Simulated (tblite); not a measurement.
# singlet C2H7Sn+ at 3 levels

Wanted: a comparison of 3 runs (IPEA1-xTB, GFN2-xTB, GFN1-xTB) of singlet C2H7Sn+. 

Program for the calculation: tblite 0.8.0.

11 further runs of the same task are left out: 11 set aside as unsound or not needed.

### Step 1. The molecule

C2H7Sn+ has 10 atoms, charge +1, and is taken as a singlet. As SMILES of the parent species, `C[CH2][SnH2]`. Geometry: a GFN2-xTB relaxation, a rough one for these elements and not checked as a minimum. This is one conformer, not always the lowest. That shape belongs to the parent species and isn't relaxed for this state.

Bond lengths: C1–C2 1.502 Å, C2–Sn3 2.311 Å, C1–H4 1.093 Å, C1–H5 1.087 Å, C1–H6 1.087 Å, C2–H7 1.087 Å, C2–H8 1.087 Å, Sn3–H9 1.790 Å, Sn3–H10 1.790 Å. Some angles: C1–C2–Sn3 107.4°, C1–C2–H7 112.2°, C1–C2–H8 112.2°, Sn3–C2–H7 107.7°, Sn3–C2–H8 107.7°, C2–C1–H4 109.6°, C2–C1–H5 111.4°, C2–C1–H6 111.4°, C2–Sn3–H9 102.6°, C2–Sn3–H10 102.7°.

### Step 2. Energy and forces at IPEA1-xTB (run 1)

start.xyz

```xyz
10

C     -0.864520     0.449330    -0.569510
C     -0.215920    -0.873250    -0.276720
Sn     1.596740    -0.465380     1.098210
H     -1.729450     0.297580    -1.219850
H     -0.178480     1.123370    -1.076490
H     -1.210780     0.930920     0.341670
H      0.154990    -1.357040    -1.176330
H     -0.883270    -1.550360     0.249790
H      0.893440     0.574220     2.374630
H      2.437260     0.870610     0.254590
```

script.py

```python
import json
import numpy as np
from ase.io import read
from tblite.ase import TBLite
from ase.units import kcal, mol as mol_
from ase.units import Debye

molecule = read("start.xyz")
start = molecule.get_positions()

molecule.calc = TBLite(
    method="IPEA1-xTB",
    charge=1,
    multiplicity=1,
    accuracy=0.1,
    spin_polarization=1.0,
)
print(f"Potential energy: {molecule.get_potential_energy() / (kcal / mol_):.6f} kcal/mol")
print(f"Dipole: {np.linalg.norm(molecule.get_dipole_moment()) / Debye:.4f} D")
print("Charges:", np.round(molecule.get_charges(), 4))
print("Forces (eV/angstrom):")
for a, F in zip(molecule, molecule.get_forces()):
    print(f"{a.symbol:<2} {F[0]:11.6f} {F[1]:11.6f} {F[2]:11.6f}")
json.dump(dict(energy=molecule.get_potential_energy(), forces=molecule.get_forces().tolist(), dipole=molecule.get_dipole_moment().tolist(), charges=molecule.get_charges().tolist(),
               symbols=molecule.get_chemical_symbols(), start=start.tolist(), final=molecule.positions.tolist()), open("results.json", "w"))
```

Started as:

```bash
$ python script.py
```

The program printed:

```text
------------------------------------------------------------
  cycle        total energy    energy error   density error
------------------------------------------------------------
      1     -10.45076984285  -1.0601063E+01   3.3024628E-01
      2     -10.41346031614   3.7309527E-02   1.5869349E-01
      3     -10.41240763877   1.0526774E-03   2.0642613E-01
      4     -10.64935928541  -2.3695165E-01   4.9589956E-02
      5     -10.66678234532  -1.7423060E-02   1.1401074E-02
      6     -10.66791387355  -1.1315282E-03   2.3466309E-03
      7     -10.66791146454   2.4090120E-06   1.4127275E-03
      8     -10.66792117153  -9.7069957E-06   4.0864748E-04
      9     -10.66792254636  -1.3748268E-06   1.0337995E-04
     10     -10.66792264221  -9.5845769E-08   1.1961859E-05
     11     -10.66792264324  -1.0363106E-09   7.7645752E-06
     12     -10.66792264377  -5.2991744E-10   4.5812563E-07
------------------------------------------------------------

 total:                                   0.019 sec
Potential energy: -6694.222526 kcal/mol
Dipole: 4.1080 D
Charges: [-0.0372  0.0142  0.3581  0.1266  0.0834  0.0834  0.1092  0.1093  0.0764
  0.0767]
Forces (eV/angstrom):
C     1.529181    0.111186    1.129302
C    -0.391002   -0.844565   -0.404012
Sn   -2.079805    3.635822   -0.999287
H     0.090315   -0.416190    0.010052
H     0.066682    0.218234   -0.231538
H    -0.224490    0.163756    0.167232
H     0.158875   -0.117747    0.006456
H     0.075559   -0.133200    0.128738
H     0.909668   -1.209153   -0.620369
H    -0.134983   -1.408143    0.813424
```

Run time: 1.6 s. Hardware: 1 thread of Intel Xeon at 2.50GHz (Skylake/Cascade Lake), shared host.

### Step 3. Energy and forces at GFN2-xTB (run 2)

molecule.xyz

```xyz
10
start geometry
C     -0.864520     0.449330    -0.569510
C     -0.215920    -0.873250    -0.276720
Sn     1.596740    -0.465380     1.098210
H     -1.729450     0.297580    -1.219850
H     -0.178480     1.123370    -1.076490
H     -1.210780     0.930920     0.341670
H      0.154990    -1.357040    -1.176330
H     -0.883270    -1.550360     0.249790
H      0.893440     0.574220     2.374630
H      2.437260     0.870610     0.254590
```

run.py

```python
import json
import numpy as np
from tblite.interface import Calculator
from tblite.interface import symbols_to_numbers

symbols = list(map(str, np.loadtxt("molecule.xyz", skiprows=2, usecols=0, dtype=str, ndmin=1)))
numbers = np.array(symbols_to_numbers(symbols))
positions = np.loadtxt("molecule.xyz", skiprows=2, usecols=(1, 2, 3), ndmin=2) / 0.52917721

tb = Calculator("GFN2-xTB", numbers, positions, charge=1, uhf=0)
tb.set("verbosity", 0)
tb.set("accuracy", 0.1)
result = tb.singlepoint()

print(f"E(total): {result.get('energy') * 627.5095:.8f} kcal/mol")
eps = np.atleast_2d(result.get("orbital-energies")) * 27.211386
occ = np.atleast_2d(result.get("orbital-occupations"))
filled = occ.sum(axis=0) if eps.shape[0] == 1 else occ[0]
homo = np.nonzero(filled > 0.5)[0].max()
print(f"HOMO {eps[0, homo]:.4f} eV")
if homo + 1 < eps.shape[1]:
    print(f"LUMO {eps[0, homo + 1]:.4f} eV, gap {eps[0, homo + 1] - eps[0, homo]:.4f} eV")
mu = result.get("dipole") * 2.541746
print(f"|mu|: {np.linalg.norm(mu):.4f} D, components " + " ".join(f"{c:.4f}" for c in mu))
q = result.get("charges")
g = result.get("gradient")
print("atom     charge      dE/dx        dE/dy        dE/dz   (Eh/bohr)")
for i, s in enumerate(symbols):
    print(f"{s:<2}{i + 1:<3} {q[i]:9.4f} {g[i, 0]:12.7f} {g[i, 1]:12.7f} {g[i, 2]:12.7f}")
print(f"gradient norm {np.linalg.norm(g):.6f} Eh/bohr")
out = {k: np.asarray(result.get(k)).tolist() for k in ("energy", "gradient", "charges", "dipole", "orbital-energies", "orbital-occupations")}
out.update(symbols=symbols, positions=(positions * 0.529177210903).tolist())
json.dump(out, open("results.json", "w"))
```

Started as:

```bash
$ python run.py
```

The program printed:

```text
E(total): -5919.44253411 kcal/mol
HOMO -16.6372 eV
LUMO -15.3263 eV, gap 1.3109 eV
|mu|: 5.1331 D, components 3.2782 -3.4626 1.9006
atom     charge      dE/dx        dE/dy        dE/dz   (Eh/bohr)
C 1     -0.1344   -0.0184424    0.0015666   -0.0132320
C 2     -0.0657    0.0124753    0.0069876    0.0100965
Sn3      0.3926    0.0187728   -0.0217280    0.0105226
H 4      0.1815   -0.0001363    0.0034608    0.0003617
H 5      0.1112   -0.0003339   -0.0025149    0.0041399
H 6      0.1111    0.0041034   -0.0016817   -0.0019414
H 7      0.1356   -0.0042231    0.0024760    0.0032196
H 8      0.1357    0.0013141    0.0035062   -0.0045007
H 9      0.0661   -0.0040871    0.0044941   -0.0080203
H 10     0.0664   -0.0094429    0.0034333   -0.0006459
gradient norm 0.045713 Eh/bohr
```

Run time: 0.39 s. Hardware: 1 thread of Intel Xeon at 2.50GHz (Skylake/Cascade Lake), shared host.

### Step 4. Energy and gradient at GFN1-xTB (run 3)

script.py

```python
# GFN1-xTB energy and gradient
import json
import numpy as np
from tblite.interface import Calculator
from tblite.interface import symbols_to_numbers

geometry = """
C     -0.864520     0.449330    -0.569510
C     -0.215920    -0.873250    -0.276720
Sn     1.596740    -0.465380     1.098210
H     -1.729450     0.297580    -1.219850
H     -0.178480     1.123370    -1.076490
H     -1.210780     0.930920     0.341670
H      0.154990    -1.357040    -1.176330
H     -0.883270    -1.550360     0.249790
H      0.893440     0.574220     2.374630
H      2.437260     0.870610     0.254590
"""
lines = [l.split() for l in geometry.strip().splitlines()]
symbols = [l[0] for l in lines]
numbers = np.array(symbols_to_numbers(symbols))
positions = np.array([l[1:4] for l in lines], float) / 0.52917721

calculator = Calculator("GFN1-xTB", numbers, positions, charge=1, uhf=0)
calculator.set("verbosity", 0)
calculator.set("accuracy", 0.1)
wfn = calculator.singlepoint()

print(f"Energy: {wfn.get('energy') * 627.5095:.8f} kcal/mol")
eps = np.atleast_2d(wfn.get("orbital-energies")) * 27.211386
occ = np.atleast_2d(wfn.get("orbital-occupations"))
filled = occ.sum(axis=0) if eps.shape[0] == 1 else occ[0]
homo = np.nonzero(filled > 0.5)[0].max()
print("  MO   occupation   energy/eV")
for i in range(max(0, homo - 4), min(eps.shape[1], homo + 5)):
    print(f"{i + 1:4d} {filled[i]:10.4f} {eps[0, i]:12.4f}")
mu = wfn.get("dipole") * 2.541746
print(f"|mu|: {np.linalg.norm(mu):.4f} D, components " + " ".join(f"{c:.4f}" for c in mu))
q = wfn.get("charges")
g = wfn.get("gradient")
print("atom     charge      dE/dx        dE/dy        dE/dz   (Eh/bohr)")
for i, s in enumerate(symbols):
    print(f"{s:<2}{i + 1:<3} {q[i]:9.4f} {g[i, 0]:12.7f} {g[i, 1]:12.7f} {g[i, 2]:12.7f}")
print(f"gradient norm {np.linalg.norm(g):.6f} Eh/bohr")
out = {k: np.asarray(wfn.get(k)).tolist() for k in ("energy", "gradient", "charges", "dipole", "orbital-energies", "orbital-occupations")}
out.update(symbols=symbols, positions=(positions * 0.529177210903).tolist())
json.dump(out, open("results.json", "w"))
```

Started as:

```bash
$ python script.py
```

The program printed:

```text
Energy: -6242.83679295 kcal/mol
  MO   occupation   energy/eV
   5     2.0000     -19.9081
   6     2.0000     -19.4006
   7     2.0000     -18.7326
   8     2.0000     -18.2412
   9     2.0000     -17.7715
  10     0.0000     -16.2138
  11     0.0000     -11.5023
  12     0.0000     -11.0040
  13     0.0000      -9.3293
|mu|: 5.0188 D, components 3.3372 -3.1805 1.9838
atom     charge      dE/dx        dE/dy        dE/dz   (Eh/bohr)
C 1     -0.0739   -0.0223724    0.0014089   -0.0161107
C 2      0.0121    0.0130111    0.0102295    0.0109268
Sn3      0.4873    0.0273676   -0.0403340    0.0141518
H 4      0.1400   -0.0006293    0.0048226    0.0001843
H 5      0.0736   -0.0006878   -0.0017789    0.0033577
H 6      0.0735    0.0031684   -0.0010574   -0.0019167
H 7      0.0887   -0.0040194    0.0000708   -0.0020259
H 8      0.0888   -0.0032429    0.0002123   -0.0031972
H 9      0.0548   -0.0087510    0.0127667    0.0006763
H 10     0.0551   -0.0038443    0.0136595   -0.0060464
gradient norm 0.065604 Eh/bohr
```

Wall time 0.41 s (1 thread of Intel Xeon at 2.50GHz (Skylake/Cascade Lake), shared host).

### Step 5. All runs side by side

```
run      level  spin polarization  energy (Eh)  largest force (eV/Å)  wall time
  1  IPEA1-xTB                  1   -10.667923                 4.306      1.6 s
  2   GFN2-xTB                  –    -9.433232                 1.573     0.39 s
  3   GFN1-xTB                  –    -9.948593                 2.610     0.41 s
```

### Step 6. What came out

```
                       quantity        value
            run 3: total energy  -9.94859 Eh
             run 3: HOMO energy    -17.77 eV
             run 3: LUMO energy    -16.21 eV
           run 3: HOMO–LUMO gap      1.56 eV
run 3: largest force on an atom   2.610 eV/Å
```

**Reading.** Force-field and semi-empirical energies have zeros of their own, so their totals don't compare. All runs together took 2.4 s, the longest 1.6 s.
